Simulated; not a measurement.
# SrB2: from a guess to a relaxed structure

Aim: relax a trial structure of SrB2 and see where it ends.

Method: DFT PBE, scalar-relativistic, plane waves, PAW.

## (1) Starting point

Symmetry: F-43m, No. 216, cubic system. Conventional cell: a = 5.686 Å, b = 5.686 Å, c = 5.686 Å, α = 90.00°, β = 90.00°, γ = 90.00°. Sr (site symmetry -43m) is surrounded by 4 B at 2.46 Å. B (site symmetry -43m) has 4 B at 2.46 Å as nearest neighbours. B (site symmetry -43m) is surrounded by 4 Sr at 2.46 Å and 4 B at 2.46 Å.

Structure file:

```xyz
3
Lattice="0.0000 2.8429 2.8429 2.8429 0.0000 2.8429 2.8429 2.8429 0.0000" Properties=species:S:1:pos:R:3 pbc="T T T"
Sr    4.2644    4.2644    4.2644
B     1.4215    1.4215    1.4215
B     2.8429    2.8429    2.8429
```

Recipe of the guess: random cell by space group and Wyckoff sites (F-43m, No. 216). The dimensions are guesses.

## (2) A first look at the guess

The input, input.yaml:

```yaml
crystal:
  lattice:
    - [0.0, 2.84294604, 2.84294604]
    - [2.84294604, 0.0, 2.84294604]
    - [2.84294604, 2.84294604, 0.0]
  atoms:
    - { symbol: Sr, position: [0.75, 0.75, 0.75] }
    - { symbol: B, position: [0.25, 0.25, 0.25] }
    - { symbol: B, position: [0.5, 0.5, 0.5] }
basis:
  ecutwfc: 420
kpoints:
  mp_grid: { grid: [6, 6, 6] }
hamiltonian:
  xc: pbe
scf:
  occupations: { method: gaussian, width: 0.1 }
  lower_state_search: "off"
output:
  forces: true
  stress: true
  eigenvalues: true
```

The run is started by

```
> dft run input.yaml --threads 1 --pin off --max-ram 2560MiB --backend cpu --events-out ev --progress --plain --runs-dir out
```

The log of the run, cut to the lines that bear on the results:

```text
[...]
SCF converged after 6 iterations
Free energy (F): -3852.486372 eV
[...]
E sigma→0 (E₀):  -3852.486372 eV
Fermi energy:    8.228729 eV
[...]
--- Forces (eV/Å), atoms counted from 1 ---
  atom   1  Sr    -0.00000000    -0.00000000    -0.00000000
  atom   2  B      0.00000000    -0.00000000    -0.00000000
  atom   3  B     -0.00000000     0.00000000     0.00000000
[...]
--- Stress (GPa, compression-positive) ---
        4.605043      -0.000000      -0.000000
       -0.000000       4.605043       0.000000
       -0.000000       0.000000       4.605043
  P = ⅓ Tr σ = 4.6050 GPa (46.050 kbar)
--- Band table (eV; the first three rows and the last of 16) ---
  k-point 0: bands = ["-24.8299", "-6.9238", "-6.9238", "-6.9238", "-0.2258", "7.7341", "7.7341", "7.7341", "9.1497", "10.6137", "10.6137", "10.6137"]
[...]
```

It took 0.77 s on 1 thread of Intel Xeon Platinum 8488C (Sapphire Rapids), shared host; peak memory 0.33 GiB.

From the probe: pressure 4.6 GPa, largest force 0.00 eV/Å, gap on this mesh 0.79 eV. A guess like this is first relaxed loosely on the coarse mesh.

## (3) A loose first relaxation

Changes to input.yaml since step 2:

```diff
@@ -22 +22,6 @@
   eigenvalues: true
+relax:
+  adjacent_minimum: "off"
+  f_tol: 0.04
+  max_steps: 70
+  cell: { stress_tol: 0.4 }
```

The run is started by

```
> dft run input.yaml --threads 1 --pin off --max-ram 2560MiB --backend cpu --events-out ev --progress --plain --runs-dir out
```

The log of the run:

```text
Warning: RAYON_NUM_THREADS=1 ignored (pool sized by the plan → 1); use --threads N
Engine: dft, x86_64-unknown-linux-gnu
Pseudopotentials: kind: paw
Pseudopotential: Sr, paw, valence charge 10, recommended cutoff 420 eV (normal), Sr.paw
Pseudopotential: B, paw, valence charge 3, recommended cutoff 420 eV (normal), B.paw
Functional definition: PBE
  parameter kappa = 0.804
  parameter beta = 0.06672455060314922
  exchange = pbe_x(kappa = kappa, mu = beta*pi^2/3)
  correlation = pbe_c(beta = beta)
Crystal: 3 atoms, lattice volume = 45.955 Å³
Basis set: ecut = 420 eV, 893 PW (Γ), exchange–correlation on 54×54×54 points (8 copies of the dense FFT grid, shifted against one another)
Bands: 12, of which v1, the nominal top of the filled ones, is band 8 counted from 1 (7 counted from 0)
Symmetry: 24 space group operations
Space group: F-43m (ITA 216), of the structure as read, at distance tolerance 3.6e-5 Å
k-points: 16 of 216 (time reversal used)
Non-local potential: Sr, projectors of the file, l = 0: 3, l = 1: 2, l = 2: 2
Non-local potential: B, projectors of the file, l = 0: 2, l = 1: 2, l = 2: 1
PAW form: soft (Blöchl's): semilocal exchange-correlation on the pseudo side does not see the compensation charge
PAW one-centre angular grid: Sr, 110 points (default); XC on 64 Gauss nodes
PAW one-centre angular grid: B, 110 points (default); XC on 64 Gauss nodes
Initial density: superposition of atomic densities (neutral atoms: chi_scale 0, normalization atom), corrected by the library's trained network
Initial wavefunctions: pseudopotential atomic-orbital guess
Functional: x = pbe(κ = 0.804, μ = 0.2195149727645171), c = pbe(β = 0.06672455060314922)
SCF iter   1: F=—  HF=-3852.486532 eV  |F-HF|=—  |Δ(HF+E_count)|=         —  Δρ=3.60e-3  dr2=7.71e-3  ethr=1.77e-3  ⟨swp⟩=6.2  Hψ=1452  notcnv=0
preconditioner: auto → none  [insulator: Δε(μ)=0.786 eV  Ē_g=11.890 eV  σ=0.100 eV  W_gap=1.00  n_scr=14 (ndim 8)  ℏωp=20.5 eV  f_vac=0.000  D(μ)=0.00/eV (n_scr^D=0)  ε∞_Penn≈4.0]
SCF iter   2: F=—  HF=-3852.486215 eV  |F-HF|=—  |Δ(HF+E_count)|=   3.17e-4  Δρ=1.42e-3  dr2=8.51e-4  ethr=4.82e-5  ⟨swp⟩=2.3  Hψ=426  notcnv=0
SCF iter   3: F=—  HF=-3852.486355 eV  |F-HF|=—  |Δ(HF+E_count)|=   1.40e-4  Δρ=3.17e-4  dr2=5.01e-5  ethr=5.32e-6  ⟨swp⟩=2.0  Hψ=304  notcnv=0
SCF iter   4: F=—  HF=-3852.486371 eV  |F-HF|=—  |Δ(HF+E_count)|=   1.64e-5  Δρ=6.15e-5  dr2=7.60e-7  ethr=3.13e-7  ⟨swp⟩=2.2  Hψ=244  notcnv=0
iter 5 did not close the SCF: its close was put off for the readings that it lacked (scf_convergence_deferred on its scf_iter line)
SCF iter   5: F=-3852.486372 eV  HF=-3852.486372 eV  |F-HF|=3.82e-8  |Δ(HF+E_count)|=   7.57e-7  Δρ=1.71e-5  dr2=4.96e-8  ethr=4.75e-9  ⟨swp⟩=2.7  Hψ=325  notcnv=0
SCF iter   6: F=-3852.486372 eV  HF=-3852.486372 eV  |F-HF|=8.32e-11  |Δ(HF+E_count)|=   4.64e-8  Δρ=1.11e-6  dr2=3.30e-10  ethr=3.10e-10  ⟨swp⟩=3.9  Hψ=985  notcnv=0
SCF 1 converged in 6 iterations: F = -3852.486372 eV  dr2 = 3.30e-10
relax step   1: F+E_penalty+E_count = -3852.48637226 eV  Δ(F+E_penalty+E_count) = +0.000e0 eV  max|allowed force component| = 4.441e-16 eV/Å  Δτ_max = 0.0000 Å  P = +4.605 GPa  Ω = 45.955 Å³  (6 SCF iters, dr2 threshold 1.00e-7 eV, accepted)
Crystal: 3 atoms, lattice volume = 49.909 Å³
Basis set: ecut = 420 eV, 941 PW (Γ), exchange–correlation on 54×54×54 points (8 copies of the dense FFT grid, shifted against one another)
Initial density: handed on by an earlier stage of this run
Initial wavefunctions: those handed on with the density
iter 1 solved again at ethr=9.38e-5 eV; its pass at ethr=3.10e-3 eV (dr2=1.50e-2 eV) is discarded
SCF iter   1: F=—  HF=-3852.518226 eV  |F-HF|=—  |Δ(HF+E_count)|=         —  Δρ=4.07e-3  dr2=1.52e-2  ethr=9.38e-5  ⟨swp⟩=1.0  Hψ=1488  notcnv=0
preconditioner: auto → none  [insulator: Δε(μ)=0.765 eV  Ē_g=11.718 eV  σ=0.100 eV  W_gap=1.00  n_scr=14 (ndim 8)  ℏωp=19.7 eV  f_vac=0.001  D(μ)=0.00/eV (n_scr^D=0)  ε∞_Penn≈3.8]
SCF iter   2: F=—  HF=-3852.515805 eV  |F-HF|=—  |Δ(HF+E_count)|=   2.42e-3  Δρ=1.49e-3  dr2=1.80e-3  ethr=9.38e-5  ⟨swp⟩=2.0  Hψ=241  notcnv=0
SCF iter   3: F=—  HF=-3852.515758 eV  |F-HF|=—  |Δ(HF+E_count)|=   4.70e-5  Δρ=2.42e-4  dr2=3.09e-5  ethr=1.13e-5  ⟨swp⟩=2.0  Hψ=232  notcnv=0
SCF iter   4: F=—  HF=-3852.515783 eV  |F-HF|=—  |Δ(HF+E_count)|=   2.57e-5  Δρ=5.06e-5  dr2=2.02e-6  ethr=1.93e-7  ⟨swp⟩=2.6  Hψ=286  notcnv=0
iter 5 did not close the SCF: its close was put off for the readings that it lacked (scf_convergence_deferred on its scf_iter line)
SCF iter   5: F=-3852.515784 eV  HF=-3852.515783 eV  |F-HF|=6.61e-8  |Δ(HF+E_count)|=   9.18e-8  Δρ=9.78e-6  dr2=3.11e-8  ethr=1.26e-8  ⟨swp⟩=2.5  Hψ=300  notcnv=0
SCF iter   6: F=-3852.515784 eV  HF=-3852.515784 eV  |F-HF|=3.62e-10  |Δ(HF+E_count)|=   8.29e-8  Δρ=1.09e-6  dr2=8.80e-10  ethr=1.94e-10  ⟨swp⟩=3.7  Hψ=1059  notcnv=0
SCF 2 converged in 6 iterations: F = -3852.515784 eV  dr2 = 8.80e-10
relax step   2: F+E_penalty+E_count = -3852.51578356 eV  Δ(F+E_penalty+E_count) = -2.941e-2 eV  max|allowed force component| = 2.143e-16 eV/Å  Δτ_max = 0.0000 Å  P = -1.642 GPa  Ω = 49.909 Å³  energy of the carried Pulay correction = -1.723e-3 eV  (6 SCF iters, dr2 threshold 3.00e-7 eV, accepted)
Crystal: 3 atoms, lattice volume = 48.805 Å³
iter 1 solved again at ethr=6.58e-6 eV; its pass at ethr=3.10e-3 eV (dr2=1.05e-3 eV) is discarded
SCF iter   1: F=—  HF=-3852.522710 eV  |F-HF|=—  |Δ(HF+E_count)|=         —  Δρ=1.06e-3  dr2=9.93e-4  ethr=6.58e-6  ⟨swp⟩=2.1  Hψ=1470  notcnv=0
preconditioner: auto → none  [insulator: Δε(μ)=0.847 eV  Ē_g=11.730 eV  σ=0.100 eV  W_gap=1.00  n_scr=14 (ndim 8)  ℏωp=19.9 eV  f_vac=0.000  D(μ)=0.00/eV (n_scr^D=0)  ε∞_Penn≈3.9]
SCF iter   2: F=—  HF=-3852.522543 eV  |F-HF|=—  |Δ(HF+E_count)|=   1.67e-4  Δρ=3.91e-4  dr2=1.17e-4  ethr=6.21e-6  ⟨swp⟩=1.7  Hψ=223  notcnv=0
SCF iter   3: F=—  HF=-3852.522541 eV  |F-HF|=—  |Δ(HF+E_count)|=   1.54e-6  Δρ=6.17e-5  dr2=1.78e-6  ethr=7.29e-7  ⟨swp⟩=2.2  Hψ=244  notcnv=0
iter 4 did not close the SCF: its close was put off for the readings that it lacked (scf_convergence_deferred on its scf_iter line)
SCF iter   4: F=-3852.522542 eV  HF=-3852.522542 eV  |F-HF|=5.23e-8  |Δ(HF+E_count)|=   1.19e-6  Δρ=1.08e-5  dr2=9.16e-8  ethr=1.11e-8  ⟨swp⟩=2.1  Hψ=261  notcnv=0
iter 5 did not close the SCF: its close was put off for the readings that it lacked (scf_convergence_deferred on its scf_iter line)
SCF iter   5: F=-3852.522542 eV  HF=-3852.522542 eV  |F-HF|=2.42e-9  |Δ(HF+E_count)|=   8.65e-9  Δρ=2.40e-6  dr2=2.09e-9  ethr=5.72e-10  ⟨swp⟩=2.7  Hψ=310  notcnv=0
SCF iter   6: F=-3852.522542 eV  HF=-3852.522542 eV  |F-HF|=7.14e-11  |Δ(HF+E_count)|=   3.43e-9  Δρ=4.42e-7  dr2=1.41e-10  ethr=1.30e-11  ⟨swp⟩=1.9  Hψ=646  notcnv=0
SCF 3 converged in 6 iterations: F = -3852.522542 eV  dr2 = 1.41e-10
relax step   3: F+E_penalty+E_count = -3852.52254230 eV  Δ(F+E_penalty+E_count) = -6.759e-3 eV  max|allowed force component| = 1.712e-16 eV/Å  Δτ_max = 0.0000 Å  P = -0.155 GPa  Ω = 48.805 Å³  energy of the carried Pulay correction = -1.256e-3 eV  (6 SCF iters, dr2 threshold 3.00e-7 eV, accepted)
Basis set: ecut = 420 eV, 941 PW (Γ), exchange–correlation on 60×60×60 points (8 copies of the dense FFT grid, shifted against one another)
Initial wavefunctions: pseudopotential atomic-orbital guess (no wavefunctions were taken with the density)
iter 1 solved again at ethr=4.95e-7 eV; its pass at ethr=3.10e-3 eV (dr2=7.92e-5 eV) is discarded
SCF iter   1: F=—  HF=-3852.524096 eV  |F-HF|=—  |Δ(HF+E_count)|=         —  Δρ=7.62e-5  dr2=2.91e-7  ethr=4.95e-7  ⟨swp⟩=3.2  Hψ=2063  notcnv=0
preconditioner: auto → none  [insulator: Δε(μ)=0.837 eV  Ē_g=11.737 eV  σ=0.100 eV  W_gap=1.00  n_scr=14 (ndim 8)  ℏωp=19.9 eV  f_vac=0.000  D(μ)=0.00/eV (n_scr^D=0)  ε∞_Penn≈3.9]
SCF iter   2: F=—  HF=-3852.524092 eV  |F-HF|=—  |Δ(HF+E_count)|=   3.95e-6  Δρ=3.92e-5  dr2=7.25e-8  ethr=1.82e-9  ⟨swp⟩=2.1  Hψ=317  notcnv=0
SCF iter   3: F=—  HF=-3852.524094 eV  |F-HF|=—  |Δ(HF+E_count)|=   1.21e-6  Δρ=3.14e-6  dr2=1.93e-9  ethr=4.53e-10  ⟨swp⟩=2.1  Hψ=303  notcnv=0
iter 4 did not close the SCF: its close was put off for the readings that it lacked (scf_convergence_deferred on its scf_iter line)
SCF iter   4: F=-3852.524094 eV  HF=-3852.524094 eV  |F-HF|=4.37e-11  |Δ(HF+E_count)|=   5.32e-9  Δρ=4.45e-7  dr2=4.18e-11  ethr=1.21e-11  ⟨swp⟩=2.0  Hψ=316  notcnv=0
iter 5 did not close the SCF: its close was put off for the readings that it lacked (scf_convergence_deferred on its scf_iter line)
SCF iter   5: F=-3852.524094 eV  HF=-3852.524094 eV  |F-HF|=1.82e-12  |Δ(HF+E_count)|=  5.28e-11  Δρ=5.50e-8  dr2=6.36e-13  ethr=1.00e-12  ⟨swp⟩=1.9  Hψ=248  notcnv=0
SCF iter   6: F=-3852.524094 eV  HF=-3852.524094 eV  |F-HF|=4.55e-13  |Δ(HF+E_count)|=  9.09e-13  Δρ=1.07e-8  dr2=2.44e-14  ethr=1.00e-12  ⟨swp⟩=1.4  Hψ=459  notcnv=0
SCF 4 converged in 6 iterations: F = -3852.524094 eV  dr2 = 2.44e-14
relax step   4: F+E_penalty+E_count = -3852.52409360 eV  Δ(F+E_penalty+E_count) = -1.551e-3 eV  max|allowed force component| = 1.604e-16 eV/Å  Δτ_max = 0.0000 Å  P = -0.121 GPa  Ω = 48.805 Å³  stress off target by 1.21e-1 GPa  SCF on the basis re-selected at this cell (its energy is not comparable with the rows above)  (6 SCF iters)
basis re-selected at this cell: Δ(F+E_penalty+E_count) = -1.551e-3 eV, ΔP = +0.034 GPa vs the last step (what re-selecting the basis moved, of the pressure what is left beyond the Pulay correction that the steps carried, after the strain that the cell walked since its last selection, with what the two solves' SCF thresholds leave and, on support functions, any second-order correction that the steps lacked; it is no measure of the basis error at this ecutwfc). The dense FFT grid was sized anew with the basis: this SCF ran on 30×30×30 points, the steps before it on 27×27×27, so part of this shift can come from that change (see relax.cell in the input reference). This SCF's stress stands 1.21e-1 GPa from its target on what of the cell is left free (relax.cell.stress_tol is 4.00e-1 GPa) and its largest allowed force component is 1.60e-16 eV/Å (relax.f_tol is 4.00e-2 eV/Å): within both
SCF converged after 6 iterations
Free energy (F): -3852.524094 eV
Harris-Foulkes:  -3852.524094 eV  (|F-HF|=4.55e-13)
Internal energy: -3852.524094 eV  (E = F + TS)
E sigma→0 (E₀):  -3852.524094 eV
Fermi energy:    7.612660 eV
--- Per-component energies (eV) ---
  E_band       = -62.917135
  E_kinetic    = 330.914101
  E_local      = -649.135031  (includes V_loc(G=0)·N_el)
  E_nonlocal   = 228.259930
  E_hartree    = 153.336583
  E_xc         = -234.309991
  E_vxc        = -234.166538  (∫ρ·V_xc dr)
  E_paw        = -2851.345637  (= ΣΔE_a)
  E_vpaw       = -45.462759  (= ΣTr[D̂ρ^β])
  E_aug_tail   = -0.000005  (compensation charges beyond the density's cutoff)
  E_ewald      = -830.244044
  E_smearing   = -0.000000  (= −TS)
  E_closure    = 0.000000  (closes the sum)
  Σ components = -3852.524094   (vs F -3852.524094, Δ=0.00e0)
--- Forces (eV/Å), atoms counted from 1 ---
  atom   1  Sr    -0.00000000    -0.00000000     0.00000000
  atom   2  B      0.00000000    -0.00000000    -0.00000000
  atom   3  B      0.00000000     0.00000000     0.00000000
  max |Σ_I F_I| component: 1.02e-16 eV/Å
--- Stress (GPa, compression-positive) ---
       -0.121355      -0.000000      -0.000000
       -0.000000      -0.121355       0.000000
        0.000000       0.000000      -0.121355
  P = ⅓ Tr σ = -0.1214 GPa (-1.214 kbar)
--- Band table (eV; the first three rows and the last of 16) ---
  k-point 0: bands = ["-25.6146", "-7.7042", "-7.7042", "-7.7042", "-0.6980", "7.1980", "7.1980", "7.1980", "8.1234", "9.8954", "9.8954", "9.8954"]
  k-point 1: bands = ["-25.6050", "-7.8782", "-7.7204", "-7.7204", "-0.2455", "5.7097", "7.0315", "7.0315", "8.8581", "9.8597", "9.8597", "10.7516"]
  k-point 2: bands = ["-25.5858", "-8.1923", "-7.7524", "-7.7524", "0.8333", "4.0756", "6.6005", "6.6005", "8.9046", "10.5188", "10.5188", "12.8196"]
  k-point 15: bands = ["-25.5634", "-8.1942", "-7.9848", "-7.9234", "2.0723", "2.8272", "6.1088", "6.8917", "9.2580", "11.2040", "11.5292", "12.5621"]
--- Relaxed structure (3 steps of the walk, 3 accepted, 1 SCFs on fresh bases) ---
  F+E_penalty+E_count = -3852.52409360 eV   max|allowed force component| = 1.604e-16 eV/Å   (the final SCF, on the basis selected at the relaxed cell)
  cell:  # Å, volume = 48.8053 Å³
    - [1.0636589118669541e-33, 2.9005399812637815, 2.9005399812637815]
    - [2.9005399812637815, 7.885088220905924e-33, 2.9005399812637815]
    - [2.9005399812637815, 2.9005399812637815, 9.885021743817444e-33]
  atoms:
    - { symbol: Sr, position: [0.7499999999999999, 0.7499999999999999, 0.7499999999999999] }
    - { symbol: B, position: [0.25, 0.25, 0.25] }
    - { symbol: B, position: [0.5, 0.5, 0.5] }
```

Run time: 3.6 s. Hardware: 1 thread of Intel Xeon Platinum 8488C (Sapphire Rapids), shared host; peak memory 0.36 GiB.

The steps of the relaxation:

```csv
step,energy from step 1 (eV/cell),largest force component (eV/Å),pressure (GPa),volume (Å³)
1,0.0000,0.0000,4.61,45.96
2,-0.0294,0.0000,-1.64,49.91
3,-0.0362,0.0000,-0.16,48.81
4,-0.0377,0.0000,-0.12,48.81
```

Step 1 is the start. Step 4 repeats the geometry before it on a plane-wave basis chosen anew for that cell, so its energy need not be comparable with the rows above.

Lengths and angles in the start's conventional setting:

|  | before | after | change |
| --- | --- | --- | --- |
| a (Å) | 5.686 | 5.801 | +2.0 % |
| b (Å) | 5.686 | 5.801 | +2.0 % |
| c (Å) | 5.686 | 5.801 | +2.0 % |
| volume (Å³/atom) | 15.32 | 16.27 | +6.2 % |
| shortest distance (Å) | 2.462 | 2.512 | +2.0 % |
| space group (0.01 Å) | F-43m | F-43m | same |

Forces and stress were held to the start's 24 operations: a distortion of lower symmetry was not tested.

(Continued in part 2 of 2.)
